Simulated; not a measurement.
# C2H10BN: harmonic frequencies at the relaxed geometry

At which frequencies does C2H10BN vibrate? Aim: harmonic frequencies at the relaxed geometry, for C2H10BN, run from a script.

Program: the Python package of the program. Level of theory: CAM-B3LYP/def2-SVP. These are calculated values, not measurements.

## Step 1: Starting point

Bond lengths: C1–N2 1.472 Å, N2–C3 1.472 Å, N2–B4 1.552 Å, C1–H5 1.112 Å, C1–H6 1.114 Å, C1–H7 1.113 Å, N2–H8 1.047 Å, C3–H9 1.112 Å, C3–H10 1.114 Å, C3–H11 1.113 Å, B4–H12 1.193 Å, B4–H13 1.193 Å, B4–H14 1.194 Å. Angles (14 of 24 angles, heavy atoms first): C1–N2–C3 110.3°, C1–N2–B4 110.7°, C3–N2–B4 110.7°, C1–N2–H8 108.4°, C3–N2–H8 108.4°, B4–N2–H8 108.2°, N2–C1–H5 110.3°, N2–C1–H6 111.3°, N2–C1–H7 110.6°, N2–C3–H9 110.3°, N2–C3–H10 111.3°, N2–C3–H11 110.6°, N2–B4–H12 110.1°, N2–B4–H13 110.1°.

The script holds or builds the structure itself.

## Step 2: The script

c2h10bn_freq.py reads:

```python
'''Harmonic frequencies of C2H10BN at its relaxed geometry.'''

import itertools
import warnings

import dft as az
from ase import Atoms
from ase.data import atomic_numbers, covalent_radii
from ase.thermochemistry import IdealGasThermo
import numpy as np

BASIS = 'def2-SVP'
FUNCTIONAL = 'cam_b3lyp'

warnings.simplefilter('ignore', az.DeckWarning)

system = (
    az.Crystal.molecule()
    .atom('C', (-0.16, 1.3117, -0.491))
    .atom('N', (-0.0638, 0.1286, 0.3792))
    .atom('C', (-1.1415, -0.8244, 0.0681))
    .atom('B', (1.3251, -0.5476, 0.2339))
    .atom('H', (-1.1429, 1.8139, -0.3528))
    .atom('H', (-0.0534, 1.0343, -1.5642))
    .atom('H', (0.627, 2.0547, -0.2314))
    .atom('H', (-0.1742, 0.4394, 1.373))
    .atom('H', (-2.1347, -0.3447, 0.2121))
    .atom('H', (-1.0726, -1.1838, -0.9837))
    .atom('H', (-1.099, -1.7016, 0.7518))
    .atom('H', (1.4048, -1.4836, 0.9695))
    .atom('H', (2.1889, 0.223, 0.5229))
    .atom('H', (1.4963, -0.9197, -0.8875))
)

base = (
    system.calculation()
    .basis(gaussian=BASIS)  # atom-centred Gaussian functions
    .functional(FUNCTIONAL)
)
symbols = [site.symbol for site in system.cartesian_sites]
start = np.array([site.position_ang for site in system.cartesian_sites], dtype=float)
summary = base.relax(force_tolerance=0.003).run(threads=1).report
end = np.array(summary['positions_ang'])

# pairs closer than 1.2 times the sum of covalent radii, before or after
radius = [covalent_radii[atomic_numbers[s]] for s in symbols]
span = lambda where, i, j: np.linalg.norm(where[i] - where[j])
bonded = [(i, j) for i, j in itertools.combinations(range(len(symbols)), 2) if min(span(start, i, j), span(end, i, j)) < 1.2 * (radius[i] + radius[j])]
print('pair        before    after (A)')
for i, j in bonded:
    print(f'{symbols[i]}{i}-{symbols[j]}{j}'.ljust(10), f'{span(start, i, j):8.4f} {span(end, i, j):8.4f}')

# frequencies need a stationary point, so they are taken at the relaxed geometry
minimum = az.Crystal.molecule()
for symbol, place in zip(symbols, end):
    minimum = minimum.atom(symbol, place.tolist())
vibrating = (
    minimum.calculation()
    .basis(gaussian=BASIS)
    .functional(FUNCTIONAL)
    .phonons(temperatures=(298.15, 498.15, 100))
)
vib = vibrating.run(threads=1).report['vibrations']
sums = vib['harmonic_sums']
modes = [m['omega_inv_cm'] for m in sums['modes_at_gamma'] if m['rigid_motion'] == 'no']
print('frequencies (1/cm):', ' '.join(f'{w:.0f}' for w in modes))
print('imaginary modes:', sum(w < 0 for w in modes), ' zero-point energy:', round(sums['zero_point_energy_ev'], 4), 'eV')
# rigid rotor and ideal gas, symmetry number taken as one
gas = IdealGasThermo(vib_energies=[w / 8065.544 for w in modes if w > 0], geometry='linear' if len(modes) == 3 * len(symbols) - 5 else 'nonlinear',
                     atoms=Atoms(symbols, positions=end), symmetrynumber=1, spin=0.0)
print(f'H(298 K) - E = {gas.get_enthalpy(298.15, verbose=False):.4f} eV')
print(f'S(298 K, 1 bar) = {96485.33 * gas.get_entropy(298.15, 1e5, verbose=False):.1f} J/(mol K) with symmetry number 1')
```

## Step 3: What the engine is handed

The engine receives this input (first run):

```yaml
crystal:
  periodic: [false, false, false]
  atoms:
    - { symbol: C, position_ang: [-0.16, 1.3117, -0.491] }
    - { symbol: "N", position_ang: [-0.0638, 0.1286, 0.3792] }
    - { symbol: C, position_ang: [-1.1415, -0.8244, 0.0681] }
    - { symbol: B, position_ang: [1.3251, -0.5476, 0.2339] }
    - { symbol: H, position_ang: [-1.1429, 1.8139, -0.3528] }
    - { symbol: H, position_ang: [-0.0534, 1.0343, -1.5642] }
    - { symbol: H, position_ang: [0.627, 2.0547, -0.2314] }
    - { symbol: H, position_ang: [-0.1742, 0.4394, 1.373] }
    - { symbol: H, position_ang: [-2.1347, -0.3447, 0.2121] }
    - { symbol: H, position_ang: [-1.0726, -1.1838, -0.9837] }
    - { symbol: H, position_ang: [-1.099, -1.7016, 0.7518] }
    - { symbol: H, position_ang: [1.4048, -1.4836, 0.9695] }
    - { symbol: H, position_ang: [2.1889, 0.223, 0.5229] }
    - { symbol: H, position_ang: [1.4963, -0.9197, -0.8875] }
basis:
  gaussian:
    orbitals: def2-SVP
hamiltonian:
  xc: cam_b3lyp
relax:
  f_tol: 0.003
```

## Step 4: Running it

The run is started by

```bash
$ python c2h10bn_freq.py
```

Log:

```text
pair        before    after (A)
C0-N1        1.4718   1.4703
C0-H4        1.1124   1.1009
C0-H5        1.1136   1.0974
C0-H6        1.1130   1.0959
N1-C2        1.4719   1.4703
N1-B3        1.5516   1.6356
N1-H7        1.0471   1.0217
C2-H8        1.1123   1.1009
C2-H9        1.1136   1.0974
C2-H10       1.1130   1.0959
B3-H11       1.1931   1.2232
B3-H12       1.1931   1.2232
B3-H13       1.1939   1.2242
frequencies (1/cm): 181 250 258 348 375 427 676 886 921 963 1045 1077 1140 1170 1177 1190 1212 1262 1292 1430 1442 1460 1474 1479 1483 1493 2429 2498 2501 3064 3068 3166 3167 3198 3199 3522
imaginary modes: 0  zero-point energy: 3.4668 eV
H(298 K) - E = 3.6518 eV
S(298 K, 1 bar) = 304.4 J/(mol K) with symmetry number 1
```

It took 6.9 min on 1 thread of Arm Neoverse V1, shared host; peak memory 0.37 GiB.

## Step 5: What changed from run to run

The engine's inputs for the other runs:

Run 2, against run 1:

```diff
@@ -4,14 +4,14 @@
-    - { symbol: C, position_ang: [-0.16, 1.3117, -0.491] }
-    - { symbol: "N", position_ang: [-0.0638, 0.1286, 0.3792] }
-    - { symbol: C, position_ang: [-1.1415, -0.8244, 0.0681] }
-    - { symbol: B, position_ang: [1.3251, -0.5476, 0.2339] }
-    - { symbol: H, position_ang: [-1.1429, 1.8139, -0.3528] }
-    - { symbol: H, position_ang: [-0.0534, 1.0343, -1.5642] }
-    - { symbol: H, position_ang: [0.627, 2.0547, -0.2314] }
-    - { symbol: H, position_ang: [-0.1742, 0.4394, 1.373] }
-    - { symbol: H, position_ang: [-2.1347, -0.3447, 0.2121] }
-    - { symbol: H, position_ang: [-1.0726, -1.1838, -0.9837] }
-    - { symbol: H, position_ang: [-1.099, -1.7016, 0.7518] }
-    - { symbol: H, position_ang: [1.4048, -1.4836, 0.9695] }
-    - { symbol: H, position_ang: [2.1889, 0.223, 0.5229] }
-    - { symbol: H, position_ang: [1.4963, -0.9197, -0.8875] }
+    - { symbol: C, position_ang: [-0.18036296989132616, 1.3342024352519446, -0.4859521135955232] }
+    - { symbol: "N", position_ang: [-0.0797220444293067, 0.12786033084838874, 0.34851029922553867] }
+    - { symbol: C, position_ang: [-1.170324731893149, -0.8203489265260159, 0.0779503668251011] }
+    - { symbol: B, position_ang: [1.3900999235467266, -0.5792982098844792, 0.22695713821831978] }
+    - { symbol: H, position_ang: [-1.160415143244486, 1.821471406693882, -0.3673206078777275] }
+    - { symbol: H, position_ang: [-0.03807632276506464, 1.0426405852733154, -1.5343428542476065] }
+    - { symbol: H, position_ang: [0.622406964734923, 2.0270834287642097, -0.20954705193140744] }
+    - { symbol: H, position_ang: [-0.1451802616852302, 0.4140710149872595, 1.3271443947106216] }
+    - { symbol: H, position_ang: [-2.1546216109040537, -0.3423148729479128, 0.19898697842442534] }
+    - { symbol: H, position_ang: [-1.0626494266615885, -1.1872666878358202, -0.9507159646021921] }
+    - { symbol: H, position_ang: [-1.0780878273614998, -1.673846987338426, 0.7590940195710149] }
+    - { symbol: H, position_ang: [1.3692769068005322, -1.51780759000431, 1.0111227661409823] }
+    - { symbol: H, position_ang: [2.19751881723496, 0.28477801560816696, 0.5393616340835531] }
+    - { symbol: H, position_ang: [1.4901377265185636, -0.9310239428902033, -0.9413490049451007] }
@@ -23,2 +23,5 @@
-relax:
-  f_tol: 0.003
+phonons:
+  temperatures:
+    t_min: 298.15
+    t_max: 498.15
+    t_step: 100.0
```

## Step 6: Run by run

One row for each of the 2 runs:

| run | kind of run | energy from run 2 (eV) | SCF cycles in all | CPU time (s) |
| --- | --- | --- | --- | --- |
| 1 | relaxation | 0.0000 | 65 | 48 |
| 2 | phonons | 0.0000 | 519 | 360 |

## Step 7: Path of the relaxation of run 1

The steps of the relaxation:

| step | E - E(step 1) (eV) | largest force component (eV/Å) |
| --- | --- | --- |
| 1 | 0.0000 | 1.3319 |
| 2 | -0.1836 | 0.8350 |
| 3 | -0.2106 | 0.1860 |
| 4 | -0.2123 | 0.0665 |
| 5 | -0.2125 | 0.0157 |
| 6 | -0.2125 | 0.0071 |
| 7 | -0.2125 | 0.0020 |

Step 1 is the start.

Before: Bond lengths: C1–N2 1.472 Å, N2–C3 1.472 Å, N2–B4 1.552 Å, C1–H5 1.112 Å, C1–H6 1.114 Å, C1–H7 1.113 Å, N2–H8 1.047 Å, C3–H9 1.112 Å, C3–H10 1.114 Å, C3–H11 1.113 Å, B4–H12 1.193 Å, B4–H13 1.193 Å, B4–H14 1.194 Å. Angles (14 of 24 angles, heavy atoms first): C1–N2–C3 110.3°, C1–N2–B4 110.7°, C3–N2–B4 110.7°, C1–N2–H8 108.4°, C3–N2–H8 108.4°, B4–N2–H8 108.2°, N2–C1–H5 110.3°, N2–C1–H6 111.3°, N2–C1–H7 110.6°, N2–C3–H9 110.3°, N2–C3–H10 111.3°, N2–C3–H11 110.6°, N2–B4–H12 110.1°, N2–B4–H13 110.1°.

After: Bond lengths: C1–N2 1.470 Å, N2–C3 1.470 Å, N2–B4 1.636 Å, C1–H5 1.101 Å, C1–H6 1.097 Å, C1–H7 1.096 Å, N2–H8 1.022 Å, C3–H9 1.101 Å, C3–H10 1.097 Å, C3–H11 1.096 Å, B4–H12 1.223 Å, B4–H13 1.223 Å, B4–H14 1.224 Å. Angles (14 of 24 angles, heavy atoms first): C1–N2–C3 112.0°, C1–N2–B4 112.0°, C3–N2–B4 112.0°, C1–N2–H8 108.0°, C3–N2–H8 108.0°, B4–N2–H8 104.5°, N2–C1–H5 111.3°, N2–C1–H6 108.4°, N2–C1–H7 109.0°, N2–C3–H9 111.3°, N2–C3–H10 108.4°, N2–C3–H11 109.0°, N2–B4–H12 105.6°, N2–B4–H13 105.6°.

## Step 8: Vibrations

Frequencies (cm⁻¹; negative: imaginary): 181, 250, 258, 348, 375, 427, 676, 886, 921, 963, 1045, 1077, 1140, 1170, 1177, 1190, 1212, 1262, 1292, 1430, 1442, 1460, 1474, 1479, 1483, 1493, 2429, 2498, 2501, 3064, 3068, 3166, 3167, 3198, 3199, 3522.

## Step 9: What came out

| quantity | value |
| --- | --- |
| runs compared | 2 |
| moves of the relaxation of run 1 | 6 |
| energy gained in run 1 | 0.213 eV |
| last largest force component of run 1 | 0.0020 eV/Å |
| highest frequency | 3522 cm⁻¹ |
| imaginary modes | 0 |
| zero-point energy | 3.467 eV |

In CPU time, run 2 (phonons) cost about 7.5 times as much as run 1 (relaxation). Run 1: After 6 moves the largest shift is 0.073 Å, of atom 4 (B). All frequencies are real, so the geometry is a minimum. The values are harmonic; measured fundamentals also hold anharmonic shifts, mostly downward for stretches. The frequencies are harmonic and unscaled, in a modest basis. The entropy takes a symmetry number of 1; a symmetric molecule's is lower by R ln(sigma).
